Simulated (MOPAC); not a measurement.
# MNDOD run of AlB2H3ClOF (SMILES B[B](F)[Al]([OH])[Cl])

What is the electrostatic solvation energy at fixed shape (COSMO, water) of AlB2H3ClOF at MNDOD? 

The calculation is run with MOPAC 23.2.5.

3 further runs of the same task are left out: 2 that didn't finish, 1 set aside as unsound or not needed.

**1. Starting point**

The species is AlB2H3ClOF (9 atoms), meant as a singlet with charge 0. SMILES: `B[B](F)[Al]([OH])[Cl]`. The shape comes from a force field and isn't a relaxed structure. This is one conformer, not always the lowest.

Bond lengths: B1–B2 1.692 Å, B2–F3 1.434 Å, B2–Al4 2.029 Å, Al4–O5 1.884 Å, Al4–Cl6 2.206 Å, B1–H7 1.172 Å, B1–H8 1.154 Å, O5–H9 1.037 Å. Angles: B1–B2–F3 119.2°, B1–B2–Al4 122.5°, F3–B2–Al4 118.3°, B2–Al4–O5 118.4°, B2–Al4–Cl6 122.8°, O5–Al4–Cl6 118.7°, B2–B1–H7 116.9°, B2–B1–H8 118.3°, Al4–O5–H9 103.3°, H7–B1–H8 124.6°.

**2. Energy and one-electron properties at MNDOD**

The input, alb2clfh3o.mop:

```
PI 1SCF SHIFT=300 BONDS ITRY=70 LOCALIZE MULLIK MNDOD AUX(PRECISION=6) THREADS=1
AlB2ClFH3O properties
B[B](F)[Al]([OH])[Cl]
B
B 1 r2
F 2 r3 1 a3
Al 2 r4 3 a4 1 d4
O 4 r5 2 a5 3 d5
Cl 4 r6 5 a6 2 d6
H 1 r7 2 a7 3 d7
H 1 r8 7 a8 2 d8
H 5 r9 4 a9 2 d9

r2 1.691642
r3 1.434156
a3 119.206400
r4 2.028825
a4 118.292890
d4 177.652740
r5 1.883951
a5 118.355590
d5 176.754630
r6 2.206187
a6 118.703030
d6 175.388180
r7 1.172103
a7 116.902140
d7 -177.389780
r8 1.153969
a8 124.567670
d8 -174.972320
r9 1.036614
a9 103.329900
d9 94.636270
```

The run is started by

```bash
mopac alb2clfh3o.mop
```

alb2clfh3o.out:

```text
MOPAC v23.2.5
MNDOD CALCULATION RESULTS
[...]
           Empirical Formula: H3 O B2 F Al Cl  =     9 atoms
      MOLECULAR POINT GROUP   :   C1
[...]
     SCF FIELD WAS ACHIEVED
[...]
          FINAL HEAT OF FORMATION =       -153.00716 KCAL/MOL =    -640.18194 KJ/MOL
          COSMO AREA              =        153.30 SQUARE ANGSTROMS
          COSMO VOLUME            =        146.67 CUBIC ANGSTROMS
          IONIZATION POTENTIAL    =         10.525738 EV
          HOMO LUMO ENERGIES (EV) =        -10.526 -1.952
          NO. OF FILLED LEVELS    =         16
          MOLECULAR WEIGHT        =        122.0760         POINT GROUP:  C1
[...]
                             CARTESIAN COORDINATES
   1    B        0.000000000     0.000000000     0.000000000
   2    B        1.691642000     0.000000000     0.000000000
   3    F        2.391448692     1.251828273     0.000000000
   4   Al        2.780441724    -1.710348733    -0.073165925
   5    O        1.868549787    -3.356239213     0.020476988
   6   Cl        4.986418329    -1.721348310    -0.101579044
   7    H       -0.530339121    -1.044174257     0.047602313
   8    H       -0.547900275     1.014925501     0.037094072
   9    H        1.740019113    -3.615233282    -0.974998036
           Empirical Formula: H3 O B2 F Al Cl  =     9 atoms
      MOLECULAR POINT GROUP   :   C1
[...]
              NET ATOMIC CHARGES AND DIPOLE CONTRIBUTIONS
  ATOM NO.   TYPE          CHARGE      No. of ELECS.   s-Pop       p-Pop       d-Pop
    1          B           0.176768        2.8232     1.27600     1.54723
    2          B          -0.024737        3.0247     1.32374     1.70099
    3          F          -0.181413        7.1814     1.85207     5.32935
    4         Al           0.595923        2.4041     0.82596     1.24384     0.33428
    5          O          -0.417502        6.4175     1.81301     4.60449
    6         Cl          -0.224739        7.2247     1.94980     5.26472     0.01022
    7          H          -0.046851        1.0469     1.04685
    8          H          -0.066714        1.0667     1.06671
    9          H           0.189264        0.8107     0.81074
 DIPOLE           X         Y         Z       TOTAL
 POINT-CHG.    -1.579    -0.775    -1.050     2.048
 HYBRID        -0.228     0.638    -0.465     0.822
 SUM           -1.807    -0.137    -1.515     2.362
[...]
 * JOB ENDED NORMALLY *
[...]
```

It took 0.04 s on 1 thread of Arm Neoverse N1, shared host.

Atomic charges (e):

| atom | program's own | Mulliken |
| --- | --- | --- |
| B1 | +0.177 | +0.141 |
| B2 | -0.025 | -0.271 |
| F3 | -0.181 | -0.253 |
| Al4 | +0.596 | +1.373 |
| O5 | -0.418 | -0.576 |
| Cl6 | -0.225 | -0.457 |
| H7 | -0.047 | -0.058 |
| H8 | -0.067 | -0.068 |
| H9 | +0.189 | +0.168 |

**3. Energy and one-electron properties at MNDOD (COSMO water)**

Changes to alb2clfh3o.mop since step 2:

```diff
@@ -1,4 +1,4 @@
-PI 1SCF SHIFT=300 BONDS ITRY=70 LOCALIZE MULLIK MNDOD AUX(PRECISION=6) THREADS=1
-AlB2ClFH3O properties
-B[B](F)[Al]([OH])[Cl]
+SHIFT=300 1SCF SINGLET BONDS ITRY=70 EPS=78.4 PI MULLIK LOCALIZE MNDOD AUX(PRECISION=6) T=10M THREADS=1
+AlB2ClFH3O charge 0
+
 B
```

The run is started by

```bash
mopac alb2clfh3o.mop
```

alb2clfh3o.out:

```text
MOPAC v23.2.5
MNDOD CALCULATION RESULTS
[...]
           Empirical Formula: H3 O B2 F Al Cl  =     9 atoms
      MOLECULAR POINT GROUP   :   C1
[...]
     SCF FIELD WAS ACHIEVED
[...]
          FINAL HEAT OF FORMATION =       -165.55636 KCAL/MOL =    -692.68783 KJ/MOL
          VAN DER WAALS AREA      =        153.30 SQUARE ANGSTROMS
          DIELECTRIC ENERGY       =         -0.62755 EV
          COSMO AREA              =        153.30 SQUARE ANGSTROMS
          COSMO VOLUME            =        146.67 CUBIC ANGSTROMS
          IONIZATION POTENTIAL    =         10.243277 EV
          HOMO LUMO ENERGIES (EV) =        -10.243 -1.413
          NO. OF FILLED LEVELS    =         16
          MOLECULAR WEIGHT        =        122.0760         POINT GROUP:  C1
[...]
                             CARTESIAN COORDINATES
   1    B        0.000000000     0.000000000     0.000000000
   2    B        1.691642000     0.000000000     0.000000000
   3    F        2.391448692     1.251828273     0.000000000
   4   Al        2.780441724    -1.710348733    -0.073165925
   5    O        1.868549787    -3.356239213     0.020476988
   6   Cl        4.986418329    -1.721348310    -0.101579044
   7    H       -0.530339121    -1.044174257     0.047602313
   8    H       -0.547900275     1.014925501     0.037094072
   9    H        1.740019113    -3.615233282    -0.974998036
           Empirical Formula: H3 O B2 F Al Cl  =     9 atoms
      MOLECULAR POINT GROUP   :   C1
[...]
              NET ATOMIC CHARGES AND DIPOLE CONTRIBUTIONS
  ATOM NO.   TYPE          CHARGE      No. of ELECS.   s-Pop       p-Pop       d-Pop
    1          B           0.203451        2.7965     1.26871     1.52784
    2          B           0.016959        2.9830     1.31886     1.66418
    3          F          -0.219493        7.2195     1.85149     5.36801
    4         Al           0.706482        2.2935     0.79768     1.17478     0.32105
    5          O          -0.480591        6.4806     1.81125     4.66934
    6         Cl          -0.304784        7.3048     1.94810     5.34592     0.01076
    7          H          -0.059272        1.0593     1.05927
    8          H          -0.088196        1.0882     1.08820
    9          H           0.225443        0.7746     0.77456
 DIPOLE           X         Y         Z       TOTAL
 POINT-CHG.    -2.294    -0.904    -1.232     2.756
 HYBRID        -0.053     0.588    -0.592     0.836
 SUM           -2.347    -0.316    -1.824     2.989
[...]
 * JOB ENDED NORMALLY *
[...]
```

Wall time 0.06 s (1 thread of Arm Neoverse N1, shared host).

Atomic charges (e):

```
atom  program's own  Mulliken
  B1         +0.203    +0.177
  B2         +0.017    -0.223
  F3         -0.219    -0.293
 Al4         +0.706    +1.493
  O5         -0.481    -0.643
 Cl6         -0.305    -0.549
  H7         -0.059    -0.075
  H8         -0.088    -0.096
  H9         +0.225    +0.209
```

**4. Results**

Level: MNDOD.

| quantity | value |
| --- | --- |
| gas phase: dipole moment | 2.36 D |
| gas phase: HOMO energy | -10.53 eV |
| gas phase: LUMO energy | -1.95 eV |
| gas phase: HOMO–LUMO gap | 8.57 eV |
| gas phase: heat of formation | -153.0 kcal/mol |
| COSMO, water: dipole moment | 2.99 D |
| COSMO, water: HOMO energy | -10.24 eV |
| COSMO, water: LUMO energy | -1.41 eV |
| COSMO, water: HOMO–LUMO gap | 8.83 eV |
| COSMO, water: heat of formation | -165.6 kcal/mol |
| energy change from gas to solvent at fixed shape | -0.544 eV |

What this shows: The solvent model (COSMO, water) lowers the energy by 0.54 eV (−52.5 kJ/mol) at the same shape. It holds the electrostatic part alone, without cavity or dispersion terms. Mulliken charges (gas phase) run from -0.58 on O5 to +1.37 on Al4. Mulliken charges (COSMO, water) run from -0.64 on O5 to +1.49 on Al4.
